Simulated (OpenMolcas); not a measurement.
# Rh²⁺ among point charges: CASSCF and CASPT2 levels and susceptibility

Aim: the splitting of the states of Rh²⁺ in the field of 6 point charges, its lowest levels with spin-orbit coupling and its magnetic susceptibility.

Method: state-averaged CASSCF and CASPT2, spin-orbit coupling by RASSI with atomic mean-field integrals. Code: OpenMolcas 26.06.

### Step 1. The atom as given

| Quantity | Value |
| --- | --- |
| Species | Rh²⁺ (rhodium, Z = 45, 43 electrons) |
| Basis | ANO-RCC-VDZP [6s5p3d1f], 43 functions |
| Scalar Hamiltonian | DKH2, point nucleus |
| Inactive shells | 1s 2s 2p 3s 3p 3d 4s 4p |
| Active space | 7 electrons in 5 orbitals (4d) |
| Some configurations of this space | 4d7 |
| Orbitals | optimised for each spin and parity, averaged over all roots |

The outer shells:

4d7
```
4d [↑↓][↑↓][↑ ][↑ ][↑ ]
```

The ion sits among 6 point charges of -1.7 e arranged as an octahedron (Oh), 2.12 Å from the ion.

The work runs as a chain of OpenMolcas steps in one folder; each step below is one input file. Labels, J, g values, rates, χT and fits are worked out afterwards by a script from the matrices that RASSI stores. The input lists half of the charges; inversion (Group=XYZ) makes the rest.

### Step 2. Basis and integrals

a.inp reads:

```
&GATEWAY
Coord
1

Rh 0.0 0.0 0.0
Basis=ANO-RCC-VDZP
Group=XYZ
NoMove
AngMom=0.0 0.0 0.0
AMFI
XField
3 Angstrom 0
2.120000 0.000000 0.000000 -1.700000
0.000000 2.120000 0.000000 -1.700000
0.000000 0.000000 2.120000 -1.700000
&SEWARD
```

Standard output:

```text
Basis set label: RH.ANO-RCC...6S5P3D1F.

      Electronic valence basis set:
      ------------------
      Associated Effective Charge  45.000000 au
      Associated Actual Charge     45.000000 au
      Nuclear Model: Point charge

      Shell  nPrim  nBasis  Cartesian Spherical Contaminant
         s      21       6        X
         p      18       5        X
         d      13       3                 X
         f       6       1                 X
                  Relativistic Douglas-Kroll-Hess integrals:
                    - DKH order of Hamiltonian: 2
                    - DKH order of Properties : 0
                  Atomic mean-field integrals
```

### Step 3. Reference wave functions, quartets of even parity, 10 roots

a.inp reads:

```
&RASSCF
FileOrb=start.orb
Symmetry=1
Spin=4
nActEl=7 0 0
Inactive=9 9
Ras2=5 0
CIRoot=10 10 1
SDav=10
CIMx=300
Iter=120 100
PrWF=0.3
OrbListing=Nothing
MaxOrb=0
>>> COPY $Project.JobIph JOB001
```

start.orb holds the contracted functions of the basis, ordered by shell, or the orbitals of the step before.

Standard output:

```text
Wave function specifications:
      -----------------------------

      Number of closed shell electrons          36
      Number of electrons in active shells       7
      Max number of holes in RAS1 space          0
      Max nr of electrons in RAS3 space          0
      Number of inactive orbitals               18
      Number of active orbitals                  5
      Number of secondary orbitals              20
      Spin quantum number                      1.5
      State symmetry                             1
Orbital specifications:
      -----------------------

      Symmetry species                           1   2
                                                ag  au
      Frozen orbitals                            0   0
      Inactive orbitals                          9   9
      Active orbitals                            5   0
      RAS1 orbitals                              0   0
      RAS2 orbitals                              5   0
      RAS3 orbitals                              0   0
      Secondary orbitals                         7  13
      Deleted orbitals                           0   0
      Number of basis functions                 21  22
      Number of CSFs                            10
      Number of root(s) required                10
      Iter CI   SX   CI       RASSCF       Energy    max ROT     max BLB   max BLB  Level Ln srch  Step   QN
          iter iter root      energy       change     param      element    value   shift minimum  type update
 Nr of preliminary CI iterations:   1
      Total energies have been shifted. Add                -4000.00 au
        1   1    6    0  -784.61082959    0.00E+00   1.07E-01*  14  21 1  2.72E-01*  0.30   0.00    SX    NO
        2   1    6    0  -784.69005543   -7.92E-02*  2.61E-02    7  13 2  1.12E-01*  0.41   0.00    SX    NO
        3   1    6    0  -784.69862256   -8.57E-03*  1.20E-02   14  21 1  2.96E-02*  0.37   0.00    SX    NO
        4   1    5    0  -784.69956254   -9.40E-04*  3.61E-03    9  15 2  1.12E-02*  0.38   0.00    SX    NO
        5   1    5    0  -784.69968406   -1.22E-04*  1.20E-03   12  19 1  3.83E-03*  0.38   0.80    QN   YES
        6   1    4    0  -784.69970080   -1.67E-05*  4.61E-04   14  21 1  8.98E-04*  0.38   1.17    QN   YES
        7   1    4    0  -784.69970193   -1.13E-06*  7.85E-05   13  20 1 -1.40E-04*  0.38   1.18    QN   YES
        8   1    3    0  -784.69970198   -5.01E-08*  8.30E-06   10  17 1 -1.85E-05   0.38   1.06    QN   YES
        9   1    3    0  -784.69970198   -5.87E-10   1.05E-06    9  12 2  2.88E-06   0.38   1.14    QN   YES
      Convergence after  9 iterations
       10   1    3    0  -784.69970198   -2.00E-11   1.05E-06    9  12 2  6.39E-07   0.38   1.14    QN   YES
      Natural orbitals and occupation numbers for root  1
      sym 1:   1.063892   1.936108   1.000000   1.063892   1.936108
      Natural orbitals and occupation numbers for root  2
      sym 1:   1.931375   1.931375   1.068625   1.000000   1.068625
      Natural orbitals and occupation numbers for root  3
      sym 1:   1.926978   1.073022   1.073022   1.926978   1.000000
::    RASSCF root number  1 Total energy:  -4784.74255506
::    RASSCF root number  2 Total energy:  -4784.74255506
::    RASSCF root number  3 Total energy:  -4784.74255506
::    RASSCF root number  4 Total energy:  -4784.71056520
::    RASSCF root number  5 Total energy:  -4784.71056520
::    RASSCF root number  6 Total energy:  -4784.71056520
::    RASSCF root number  7 Total energy:  -4784.67302681
::    RASSCF root number  8 Total energy:  -4784.65487740
::    RASSCF root number  9 Total energy:  -4784.65487740
::    RASSCF root number 10 Total energy:  -4784.65487740
```

### Step 4. Reference wave functions, doublets of even parity, 40 roots

a.inp reads:

```
&RASSCF
FileOrb=start.orb
Symmetry=1
Spin=2
nActEl=7 0 0
Inactive=9 9
Ras2=5 0
CIRoot=40 40 1
SDav=40
CIMx=300
Iter=120 100
PrWF=0.3
OrbListing=Nothing
MaxOrb=0
>>> COPY $Project.JobIph JOB002
```

Standard output:

```text
Wave function specifications:
      -----------------------------

      Number of closed shell electrons          36
      Number of electrons in active shells       7
      Max number of holes in RAS1 space          0
      Max nr of electrons in RAS3 space          0
      Number of inactive orbitals               18
      Number of active orbitals                  5
      Number of secondary orbitals              20
      Spin quantum number                      0.5
      State symmetry                             1
Orbital specifications:
      -----------------------

      Symmetry species                           1   2
                                                ag  au
      Frozen orbitals                            0   0
      Inactive orbitals                          9   9
      Active orbitals                            5   0
      RAS1 orbitals                              0   0
      RAS2 orbitals                              5   0
      RAS3 orbitals                              0   0
      Secondary orbitals                         7  13
      Deleted orbitals                           0   0
      Number of basis functions                 21  22
      Number of CSFs                            40
      Number of root(s) required                40
      Iter CI   SX   CI       RASSCF       Energy    max ROT     max BLB   max BLB  Level Ln srch  Step   QN
          iter iter root      energy       change     param      element    value   shift minimum  type update
 Nr of preliminary CI iterations:   1
      Total energies have been shifted. Add                -4000.00 au
        1   1    4    0  -784.60843723    0.00E+00  -4.19E-03   12  19 1 -1.03E-02*  0.38   0.00    SX    NO
        2   1    5    0  -784.60862783   -1.91E-04*  5.97E-04    7  13 2 -5.74E-03*  0.37   0.00    SX    NO
        3   1    5    0  -784.60864526   -1.74E-05*  4.25E-04   12  19 1 -1.05E-03*  0.37   0.00    SX    NO
        4   1    5    0  -784.60864713   -1.87E-06*  8.30E-05    7  13 2 -5.80E-04*  0.37   0.00    SX    NO
        5   1    4    0  -784.60864735   -2.13E-07*  3.54E-05   12  19 1 -1.19E-04*  0.37   0.77    QN   YES
        6   1    3    0  -784.60864737   -2.85E-08*  4.40E-06    7  10 2  1.41E-05   0.37   1.05    QN   YES
        7   1    3    0  -784.60864737   -4.40E-10   7.05E-07    7  10 2  3.69E-06   0.37   1.17    QN   YES
      Convergence after  7 iterations
        8   1    3    0  -784.60864737   -2.18E-11   7.05E-07    7  10 2  1.30E-07   0.37   1.17    QN   YES
      Natural orbitals and occupation numbers for root  1
      sym 1:   1.970622   1.949153   0.132610   1.009017   1.938598
      Natural orbitals and occupation numbers for root  2
      sym 1:   1.966984   1.934960   1.009017   0.132610   1.956429
      Natural orbitals and occupation numbers for root  3
      sym 1:   1.047761   1.951135   1.948345   1.010790   1.041969
::    RASSCF root number  1 Total energy:  -4784.69743000
::    RASSCF root number  2 Total energy:  -4784.69743000
::    RASSCF root number  3 Total energy:  -4784.67247320
::    RASSCF root number  4 Total energy:  -4784.67247320
::    RASSCF root number  5 Total energy:  -4784.67247320
::    RASSCF root number  6 Total energy:  -4784.66917352
::    RASSCF root number  7 Total energy:  -4784.66917352
::    RASSCF root number  8 Total energy:  -4784.66917352
::    RASSCF root number  9 Total energy:  -4784.65041296
::    RASSCF root number 10 Total energy:  -4784.65041296
::    RASSCF root number 11 Total energy:  -4784.65041296
::    RASSCF root number 12 Total energy:  -4784.64811303
::    RASSCF root number 13 Total energy:  -4784.63480241
::    RASSCF root number 14 Total energy:  -4784.63480241
::    RASSCF root number 15 Total energy:  -4784.63480241
::    RASSCF root number 16 Total energy:  -4784.63232174
::    RASSCF root number 17 Total energy:  -4784.63232174
::    RASSCF root number 18 Total energy:  -4784.63232174
::    RASSCF root number 19 Total energy:  -4784.62472012
::    RASSCF root number 20 Total energy:  -4784.62472012
::    RASSCF root number 21 Total energy:  -4784.61106991
::    RASSCF root number 22 Total energy:  -4784.61106991
::    RASSCF root number 23 Total energy:  -4784.61106991
::    RASSCF root number 24 Total energy:  -4784.60593750
::    RASSCF root number 25 Total energy:  -4784.60593750
::    RASSCF root number 26 Total energy:  -4784.60593750
::    RASSCF root number 27 Total energy:  -4784.60325770
::    RASSCF root number 28 Total energy:  -4784.60325770
::    RASSCF root number 29 Total energy:  -4784.57633417
::    RASSCF root number 30 Total energy:  -4784.57633417
```

### Step 5. RASSI: spin-orbit coupling between the states

a.inp reads:

```
&RASSI
NrOfJobIphs=2 10 40
1 2 3 4 5 6 7 8 9 10
1 2 3 4 5 6 7 8 9 10 11 12 13 14 15 16 17 18 19 20 21 22 23 24 25 26 27
28 29 30 31 32 33 34 35 36 37 38 39 40
IphNames
JOB001
JOB002
EJob
SpinOrbit
DIPRint=1.0
SOCoupling=1000.0
Subsets=2
Property=9
'ANGMOM' 1 'ANGMOM' 2 'ANGMOM' 3 'MLTPL  1' 1 'MLTPL  1' 2 'MLTPL  1' 3
'AMFI' 1 'AMFI' 2 'AMFI' 3
SOProperty=3
'ANGMOM' 1 'ANGMOM' 2 'ANGMOM' 3
```

Standard output:

```text
SPIN-FREE ENERGIES:
  (Shifted by EMIN (a.u.) =      -4784.7425550558)

 SF State       Relative EMIN(au)   Rel lowest level(eV)    D:o, cm**(-1)      L_eff

     1             0.0000000000        0.0000000000              0.0000         3.0
     2             0.0000000000        0.0000000000              0.0000         3.0
     3             0.0000000000        0.0000000000              0.0000         3.0
     4             0.0319898587        0.8704884016           7020.9625         3.0
     5             0.0319898587        0.8704884016           7020.9625         3.0
     6             0.0319898587        0.8704884016           7020.9625         3.0
    11             0.0451250570        1.2279153540           9903.8052         4.0
    12             0.0451250570        1.2279153540           9903.8052         4.0
     7             0.0695282417        1.8919598407          15259.6852         3.0
    13             0.0700818604        1.9070245716          15381.1905         4.4
    14             0.0700818604        1.9070245716          15381.1905         4.4
    15             0.0700818604        1.9070245716          15381.1905         4.4
    16             0.0733815336        1.9968132537          16105.3850         3.8
    17             0.0733815336        1.9968132537          16105.3850         3.8
    18             0.0733815336        1.9968132537          16105.3850         3.8
    10             0.0876776558        2.3858305579          19243.0212         1.1
     9             0.0876776558        2.3858305579          19243.0212         1.1
     8             0.0876776558        2.3858305579          19243.0212         1.1
    19             0.0921420946        2.5073141257          20222.8522         2.8
    20             0.0921420946        2.5073141257          20222.8522         2.8
    21             0.0921420946        2.5073141257          20222.8522         2.8
    22             0.0944420285        2.5698985148          20727.6294         4.0
    23             0.1077526497        2.9320989692          23648.9731         4.4
    24             0.1077526497        2.9320989692          23648.9731         4.4
    25             0.1077526497        2.9320989692          23648.9731         4.4
    26             0.1102333128        2.9996012519          24193.4157         4.6
    27             0.1102333128        2.9996012519          24193.4157         4.6
    28             0.1102333128        2.9996012519          24193.4157         4.6
    29             0.1178349315        3.2064518354          25861.7782         4.0
    30             0.1178349315        3.2064518354          25861.7782         4.0
    31             0.1314851489        3.5778931724          28857.6546         3.1
    32             0.1314851489        3.5778931724          28857.6546         3.1
    33             0.1314851489        3.5778931724          28857.6546         3.1
    34             0.1366175560        3.7175530837          29984.0877         4.3
    35             0.1366175560        3.7175530837          29984.0877         4.3
    36             0.1366175560        3.7175530837          29984.0877         4.3
    37             0.1392973550        3.7904741303          30572.2356         3.5
    38             0.1392973550        3.7904741303          30572.2356         3.5
    39             0.1662208846        4.5231006919          36481.2674         3.0
    40             0.1662208846        4.5231006919          36481.2674         3.0
Eigenvalues of complex Hamiltonian:
   -----------------------------------
  (Shifted by EMIN (a.u.) =      -4784.7425550558)

 SO State       Relative EMIN(au)   Rel lowest level(eV)    D:o, cm**(-1)     J-value

     1            -0.0080939966        0.0000000000              0.0000         3.5
     2            -0.0080939966        0.0000000000              0.0000         3.5
     3            -0.0047899693        0.0899071630            725.1502         2.7
     4            -0.0047899693        0.0899071630            725.1502         3.2
     5            -0.0047899693        0.0899071630            725.1502         3.6
     6            -0.0047899693        0.0899071630            725.1502         3.4
     7             0.0005664685        0.2356632588           1900.7524         2.9
     8             0.0005664685        0.2356632588           1900.7524         2.8
     9             0.0005664685        0.2356632588           1900.7524         2.6
    10             0.0005664685        0.2356632588           1900.7524         2.6
    11             0.0033801032        0.3122261616           2518.2738         2.4
    12             0.0033801032        0.3122261616           2518.2738         2.4
    13             0.0301075564        1.0395172125           8384.2718         2.9
    14             0.0301075564        1.0395172125           8384.2718         2.9
    15             0.0301075564        1.0395172125           8384.2718         2.7
    16             0.0301075564        1.0395172125           8384.2718         2.7
    17             0.0302605665        1.0436808301           8417.8536         2.9
    18             0.0302605665        1.0436808301           8417.8536         2.9
    19             0.0317118568        1.0831724511           8736.3750         2.5
    20             0.0317118568        1.0831724511           8736.3750         2.5
    21             0.0317118568        1.0831724511           8736.3750         2.5
    22             0.0317118568        1.0831724511           8736.3750         2.5
    23             0.0338153947        1.1404126343           9198.0482         2.4
    24             0.0338153947        1.1404126343           9198.0482         2.4
    25             0.0445575005        1.4327202240          11555.6679         3.1
    26             0.0445575005        1.4327202240          11555.6679         3.1
    27             0.0445575005        1.4327202240          11555.6679         3.5
    28             0.0445575005        1.4327202240          11555.6679         3.5
    29             0.0664593519        2.0286999612          16362.5687         4.0
    30             0.0664593519        2.0286999612          16362.5687         4.0
    31             0.0664593519        2.0286999612          16362.5687         3.1
    32             0.0664593519        2.0286999612          16362.5687         3.1
    33             0.0697378574        2.1179126402          17082.1175         2.5
    34             0.0697378574        2.1179126402          17082.1175         2.7
    35             0.0697378574        2.1179126402          17082.1175         2.7
    36             0.0697378574        2.1179126402          17082.1175         2.5
    37             0.0723623645        2.1893291177          17658.1302         3.7
    38             0.0723623645        2.1893291177          17658.1302         3.7
    39             0.0737705527        2.2276478696          17967.1918         2.6
    40             0.0737705527        2.2276478696          17967.1918         2.6
    41             0.0737705527        2.2276478695          17967.1918         3.0
Weights of the five most important spin-orbit-free states for each spin-orbit state.

 SO State  Total energy (au)           Spin-free states, spin, and weights
 -------------------------------------------------------------------------------------------------------
    1        -0.008094       1 1.5  0.3274    3 1.5  0.3274    2 1.5  0.3274   22 0.5  0.0057    4 1.5  0.0028
    2        -0.008094       1 1.5  0.3274    3 1.5  0.3274    2 1.5  0.3274   22 0.5  0.0057    5 1.5  0.0028
    3        -0.004790       3 1.5  0.4544    2 1.5  0.3450    1 1.5  0.1518    6 1.5  0.0144    5 1.5  0.0126
    4        -0.004790       3 1.5  0.4117    2 1.5  0.3493    1 1.5  0.1902    6 1.5  0.0121    5 1.5  0.0116
    5        -0.004790       1 1.5  0.4870    2 1.5  0.2719    3 1.5  0.1922    4 1.5  0.0150    5 1.5  0.0110
    6        -0.004790       1 1.5  0.4392    2 1.5  0.3020    3 1.5  0.2099    4 1.5  0.0127    5 1.5  0.0111
    7         0.000566       3 1.5  0.3980    2 1.5  0.3520    1 1.5  0.1650    4 1.5  0.0271   11 0.5  0.0212
    8         0.000566       3 1.5  0.4526    2 1.5  0.2529    1 1.5  0.2096    4 1.5  0.0247   11 0.5  0.0228
    9         0.000566       1 1.5  0.4454    2 1.5  0.2583    3 1.5  0.2114    6 1.5  0.0244    5 1.5  0.0222
   10         0.000566       1 1.5  0.4001    2 1.5  0.3569    3 1.5  0.1580    6 1.5  0.0252   12 0.5  0.0228
   11         0.003380       1 1.5  0.3287    3 1.5  0.3287    2 1.5  0.3287    4 1.5  0.0035    6 1.5  0.0035
   12         0.003380       3 1.5  0.3287    1 1.5  0.3287    2 1.5  0.3287    4 1.5  0.0035    6 1.5  0.0035
```

Time for these steps: 6.6 s (1 thread, shared host).

Spin-free states, with their symmetry labels:

```
state  degeneracy  E (cm-1)  free-ion L (%)
  4T1           3         0          F (97)
  4T2           3      7021         F (100)
   2E           2      9904          G (52)
  4A2           1     15260         F (100)
  2T1           3     15381          G (61)
  2T2           3     16105          G (76)
  4T1           3     19243          P (97)
  2T1           3     20223          P (66)
  2A1           1     20728         G (100)
  2T2           3     23649          H (65)
  2T1           3     24193          H (71)
   2E           2     25862          H (56)
  2T2           3     28858          D (70)
  2T1           3     29984          H (59)
   2E           2     30572          G (46)
  2T2           3     36481          F (94)
  2T1           3     38388          F (83)
  2A2           1     38429         F (100)
   2E           2     56167          D (99)
  2T2           3     57207          D (93)
```

With spin-orbit coupling:

```csv
E (cm-1),Degeneracy,Label,2S+1,g
0.0,2,Γ6,4,4.64 4.64 4.64
725.2,4,Γ8,4,
1901,4,Γ8,4,
2518,2,Γ7,4,0.57 0.57 0.57
8384,4,Γ8,4,
8418,2,Γ6,4,2.68 2.68 2.68
8736,4,Γ8,4,
9198,2,Γ7,4,2.48 2.48 2.48
11556,4,Γ8,2,
16363,4,Γ8,2,
17082,4,Γ8,4,
17658,2,Γ6,2,1.19 1.19 1.19
17967,4,Γ8,2,
18452,2,Γ7,2,0.56 0.56 0.56
19463,4,Γ8,4,
20304,4,Γ8,4,
20323,2,Γ7,4,2.16 2.16 2.16
20900,2,Γ6,4,1.97 1.97 1.97
21951,2,Γ6,2,2.21 2.21 2.21
23185,4,Γ8,2,
24309,2,Γ6,2,1.82 1.82 1.82
25168,2,Γ7,2,2.07 2.07 2.07
25710,4,Γ8,2,
25939,2,Γ6,2,2.37 2.37 2.37
```

Principal g values are given for doublets only; a zero marks a field direction without first-order Zeeman splitting.

Powder χT (cm³ K/mol): 2.03 at 2 K, 2.05 at 5 K, 2.07 at 10 K, 2.13 at 20 K, 2.28 at 50 K, 2.55 at 100 K, 2.81 at 150 K, 3.05 at 200 K, 3.26 at 250 K, 3.44 at 300 K.

A ligand-field fit to the states below 45000 cm-1 gives 10Dq = 7609 cm-1, B = 883 cm-1 and C = 3519 cm-1 (C/B = 3.99), with a deviation of 224 cm-1.

[end of part 1 of 2]

Timing: of two timed runs behind this, the shorter took 1.8 s of wall time and the longer 6.6 s, on one thread (processor not recorded).
